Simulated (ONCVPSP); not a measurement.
# N: generating and testing an ONCV potential

Task: generate the file, and judge it by its errors in other configurations, its logarithmic derivatives, its ghosts and its cutoff.

Program: ONCVPSP 4.0.1.1 (patched build). Reference atom: PBE, scalar-relativistic, spherical and spin-unpolarised. All values are calculated.

**1. The design**

The settings as typed:

| Property | Result |
| --- | --- |
| element | nitrogen (N, Z = 7) |
| type | optimised norm-conserving Vanderbilt (ONCV) |
| frozen core | [He] |
| valence charge | 5 |
| reference configuration | 2s2 2p3 |
| partial waves | 2s: rc 0.70 bohr, ncon 3, nbas 6, qcut 9.5 1/bohr, local; 2p: rc 2.10 bohr, ncon 4, nbas 7, qcut 6.1 1/bohr, 2 projectors, debl 0.7 Ha |
| local potential | the s channel |
| core correction | not asked for |

**2. Generation**

N.dat reads:

```
# ATOM AND REFERENCE CONFIGURATION
# atsym  z   nc   nv     iexc    psfile
  N 7.00    1    2        4      upf
#
#   n    l    f
    1    0    2.00
    2    0    2.00
    2    1    3.00
#
# PSEUDOPOTENTIAL AND OPTIMIZATION
# lmax
    1
#
#   l,   rc,      ep,       ncon, nbas, qcut
    0    0.70    0.00    3    6    9.50
    1    2.10    0.00    4    7    6.10
#
# LOCAL POTENTIAL
# lloc, lpopt,  rc(5),   dvloc0
    0    5    0.70    0.00
#
# VANDERBILT-KLEINMAN-BYLANDER PROJECTORs
# l, nproj, debl
    0    0    2.10
    1    2    0.70
#
# MODEL CORE CHARGE
# icmod, fcfact, rcfact
    0    0.00    0.00
#
# LOG DERIVATIVE ANALYSIS
# epsh1, epsh2, depsh
   -2.00    5.00    0.02
#
# OUTPUT GRID
# rlmax, drl
    6.00    0.01
#
# TEST CONFIGURATIONS
# ncnf
    4
# nvcnf
#   n    l    f
    2
    2    0    2.00
    2    1    2.00
#
    2
    2    0    2.00
    2    1    1.00
#
    2
    2    0    2.00
    2    1    0.00
#
    2
    2    0    0.00
    2    1    5.00
#
```

Started as:

```console
$ oncvpsp.x < N.dat > N.out
```

The output, N.out (without the consistency checks and plot data):

```text
ONCVPSP  (Optimized Norm-Conservinng Vanderbilt PSeudopotential)
scalar-relativistic version 4.0.1.1, modified

#   n    l    f        energy (Ha)
    1    0    2.00    -1.4138222E+01
    2    0    2.00    -6.8290674E-01
    2    1    3.00    -2.6054783E-01

Reference configufation results
  iterations    23
  all-electron total energy (Ha)   -5.44530351D+01

Begin loop to  construct optimized pseudo wave functions
and semi-local pseudopoentials for all angular momenta

Calculating optimized projector #   1

 for l=   0

    Fraction of norm inside rc  0.113829
    Optimizing pswf for qcut=   9.51 a_B^-1,  ecut=  45.21 Ha
    Residual kinetic energy error=  4.20D-04 Ha

    Energy error per electron        Cutoff
         Ha          eV             Ha
         0.01000     0.27211       19.59
         0.00100     0.02721       29.93
         0.00010     0.00272      182.33

   Wellstate for l =  1  n =  3
     eigenvalue =   0.4395
     asymptotic potential =   0.9395
     half-point radius =  4.3015

Calculating optimized projector #   1

 for l=   1

    Fraction of norm inside rc  0.809442
    Optimizing pswf for qcut=   6.11 a_B^-1,  ecut=  18.65 Ha
    Residual kinetic energy error=  1.06D-05 Ha

    Energy error per electron        Cutoff
         Ha          eV             Ha
         0.01000     0.27211       10.98
         0.00100     0.02721       14.06
         0.00010     0.00272       16.48
         0.00001     0.00027       20.05

Calculating optimized projector #   2

 for l=   1

    Fraction of norm inside rc  0.166560
    Optimizing pswf for qcut=   6.11 a_B^-1,  ecut=  18.65 Ha
    Residual kinetic energy error=  3.41D-05 Ha

    Energy error per electron        Cutoff
         Ha          eV             Ha
         0.01000     0.27211       10.97
         0.00100     0.02721       14.62
         0.00010     0.00272       17.40
         0.00001     0.00027       25.33

Construct Vanderbilt / Kleinmman-Bylander projectors

B matrix Hermiticity error, ll=   1
   1   2    2.3571E-05

  Orthonormal projector coefficients -3.9892E+00 -7.6851E-01

Pseudoatom total energy   -9.491111

Diagnostic tests using Vanderbilt-Kleinman-Bylander pseudopotentials
  1 or more projectors used as specified by nproj input data

   l    rcore       rmatch      e in        delta e   norm test  slope test

   0   0.7004018   0.7216675  -0.6829067  -0.0000383   0.9999722   1.0000659

   1   2.1055991   2.1695296  -0.2605478  -0.0000007   1.0000256   1.0000297
   1   2.1055991   2.1695296   0.4394522   0.0000014   1.0000583   1.0000583

 Testing for bound ghosts
   n   l    E NL Schr. Eq   E Basis Diag.   E Cutoff

   2   1       -0.260549       -0.259242     50.16

 Testing for highly-localized positive-energy ghosts
       l    <radius>/rc     E Basis Diag.   E Cutoff

Test configuration 0

   n   l     f        eae           eps        diff
   1   0  2.0000  -14.13822183
   2   0  2.0000   -0.68290674   -0.68294506   -3.83D-05
   2   1  3.0000   -0.26054783   -0.26054857   -7.40D-07

    Total energies and differences
      AE_ref= -5.44530351D+01  AE_tst= -5.44530351D+01  dif=  0.00D+00
      PS_ref= -9.49111105D+00  PS_tst= -9.49111105D+00  dif= -6.93D-14
      PSP excitation error=  6.93D-14

Test configuration 1

   n   l     f        eae           eps        diff
   1   0  2.0000  -14.76144207
   2   0  2.0000   -1.19296401   -1.19066707    2.30D-03
   2   1  2.0000   -0.76027961   -0.75217472    8.10D-03

    Total energies and differences
      AE_ref= -5.44530351D+01  AE_tst= -5.39535657D+01  dif=  4.99D-01
      PS_ref= -9.49111105D+00  PS_tst= -8.99455829D+00  dif=  4.97D-01
      PSP excitation error=  2.92D-03

Test configuration 2

   n   l     f        eae           eps        diff
   1   0  2.0000  -15.57681778
   2   0  2.0000   -1.80659260   -1.79177232    1.48D-02
   2   1  1.0000   -1.37852229   -1.34342562    3.51D-02

    Total energies and differences
      AE_ref= -5.44530351D+01  AE_tst= -5.28932188D+01  dif=  1.56D+00
      PS_ref= -9.49111105D+00  PS_tst= -7.95375154D+00  dif=  1.54D+00
      PSP excitation error=  2.25D-02

Test configuration 3

   n   l     f        eae           eps        diff
   1   0  2.0000  -16.56788995
   2   0  2.0000   -2.50354763   -2.45822645    4.53D-02

    Total energies and differences
      AE_ref= -5.44530351D+01  AE_tst= -5.11629894D+01  dif=  3.29D+00
      PS_ref= -9.49111105D+00  PS_tst= -6.28421287D+00  dif=  3.21D+00
      PSP excitation error=  8.31D-02

Test configuration 4

   n   l     f        eae           eps        diff
   1   0  2.0000  -14.19691401
   2   1  5.0000   -0.29006931   -0.29471895   -4.65D-03

    Total energies and differences
      AE_ref= -5.44530351D+01  AE_tst= -5.36063028D+01  dif=  8.47D-01
      PS_ref= -9.49111105D+00  PS_tst= -8.64262028D+00  dif=  8.48D-01
      PSP excitation error= -1.76D-03
```

Wall time 1.4 s (1 thread of Neoverse-V2, shared host).

All-electron and pseudo partial waves u(r) = r·R(r), from the program's wave files:

| r (bohr) | 2p AE | 2p PS |
| --- | --- | --- |
| 0.105 | 0.0790 | 0.0249 |
| 0.210 | 0.2285 | 0.0962 |
| 0.315 | 0.3812 | 0.2042 |
| 0.420 | 0.5121 | 0.3351 |
| 0.525 | 0.6146 | 0.4728 |
| 0.630 | 0.6901 | 0.6019 |
| 0.735 | 0.7405 | 0.7099 |
| 0.840 | 0.7693 | 0.7885 |
| 0.945 | 0.7804 | 0.8347 |
| 1.050 | 0.7778 | 0.8498 |
| 1.155 | 0.7648 | 0.8389 |
| 1.260 | 0.7443 | 0.8092 |
| 1.365 | 0.7186 | 0.7680 |
| 1.470 | 0.6893 | 0.7222 |
| 1.575 | 0.6578 | 0.6766 |
| 1.680 | 0.6252 | 0.6340 |
| 1.785 | 0.5923 | 0.5953 |
| 1.890 | 0.5595 | 0.5601 |
| 1.995 | 0.5273 | 0.5273 |
| 2.100 | 0.4960 | 0.4960 |
| 2.205 | 0.4658 | 0.4658 |
| 2.310 | 0.4369 | 0.4369 |
| 2.415 | 0.4094 | 0.4094 |
| 2.520 | 0.3832 | 0.3832 |
| 2.625 | 0.3584 | 0.3584 |
| 2.730 | 0.3350 | 0.3350 |

**3. The configuration tests of the same run**

Energies count from the reference configuration 2s2 2p3; the error is all-electron less pseudo.

| valence configuration | charge | ΔE all-electron (eV) | error AE − PS (meV) |
| --- | --- | --- | --- |
| 2s2 2p2 | +1 | 13.591 | +79 |
| 2s2 2p1 | +2 | 42.446 | +612 |
| 2s2 2p0 | +3 | 89.525 | +2261 |
| 2s0 2p5 | 0 | 23.041 | -48 |

**4. Scattering by logarithmic derivatives**

Taken from the files of the generation run. The phase is arctan(r·R′/R) of the radial function R, unwrapped, with energies in Ha. A pole is an energy at which the radial function vanishes at the test radius. The pseudo phase is shifted by a multiple of π to meet the all-electron one at the reference energy. Levels narrower than the energy grid can be missing from the poles. The last column is the largest difference on the grid between −0.5 and +0.5 Ha.

```tsv
channel	radius (bohr)	reference (Ha)	poles AE	poles PS	window around the reference with phases within 0.05 rad (Ha)	largest difference near zero (rad)
s	0.71	-0.68	none	none	the whole range	0.004
p	2.13	-0.26	0.03, 3.44	0.03, 3.53	below 4.7	0.000
```

Phases (rad) along the scan:

| E (Ha) | s AE | s PS | p AE | p PS |
| --- | --- | --- | --- | --- |
| -1.98 | 0.297 | 0.292 | 1.245 | 1.245 |
| -1.62 | 0.206 | 0.203 | 1.189 | 1.189 |
| -1.26 | 0.109 | 0.107 | 1.093 | 1.093 |
| -0.90 | 0.007 | 0.007 | 0.873 | 0.873 |
| -0.54 | -0.097 | -0.097 | -0.004 | -0.004 |
| -0.18 | -0.202 | -0.203 | -1.317 | -1.317 |
| 0.18 | -0.305 | -0.308 | -1.687 | -1.687 |
| 0.54 | -0.405 | -0.411 | -1.938 | -1.938 |
| 0.90 | -0.500 | -0.509 | -2.372 | -2.371 |
| 1.26 | -0.589 | -0.601 | -3.399 | -3.395 |
| 1.62 | -0.670 | -0.686 | -4.139 | -4.135 |
| 1.98 | -0.745 | -0.764 | -4.404 | -4.401 |
| 2.34 | -0.813 | -0.835 | -4.531 | -4.527 |
| 2.70 | -0.875 | -0.900 | -4.608 | -4.603 |
| 3.06 | -0.930 | -0.958 | -4.663 | -4.657 |
| 3.42 | -0.980 | -1.011 | -4.709 | -4.700 |
| 3.78 | -1.026 | -1.059 | -4.752 | -4.739 |
| 4.14 | -1.067 | -1.103 | -4.798 | -4.777 |
| 4.50 | -1.105 | -1.142 | -4.855 | -4.819 |
| 4.86 | -1.139 | -1.179 | -4.939 | -4.871 |

**5. Convergence and ghost test**

From the same output: the cutoffs (Ha) at which the residual kinetic energy of the hardest occupied pseudo-wave falls to 1 and 0.1 mHa per electron are 30 Ha and 182 Ha.

The program's own ghost test: no bound ghost flagged; no localised positive-energy state flagged.

Cutoff (Ha) at which the first wave of each channel reaches a given error (Ha per electron):

| error | s | p |
| --- | --- | --- |
| 1.0e-02 | 19.6 | 11.0 |
| 3.2e-03 | 24.4 | 12.7 |
| 1.0e-03 | 29.9 | 14.1 |
| 3.2e-04 | 88.7 | 15.5 |
| 1.0e-04 | 182.3 | 16.5 |

**6. Results**

```
                                                quantity                   value
  cutoffs for 1 and 0.1 mHa per electron, occupied waves        30 Ha and 182 Ha
                                            bound ghosts              none found
                                          GHOST(+) flags      none at low energy
                            largest test error (AE − PS)  +2261 meV, for 2s2 2p0
largest phase difference near zero energy, channels read               0.004 rad
```

What this shows: The worst unpolarised test, 2s2 2p0, is off by 2261 meV on 89.5 eV; by total energies transferability rates as poor. That test lies far up in energy; among those under 40 eV, nearer to bonding, the largest error is 79 meV. By its cutoff, 30 Ha for the looser tolerance, it is of middling hardness. The tighter tolerance needs 182 Ha, and converged work needs a cutoff nearer that. At the looser tolerance the 2s wave is the slowest; 2p needs 14 Ha. The program's ghost test flags no bound state. Near zero energy the phases of the channels with partial waves agree within 0.004 rad.
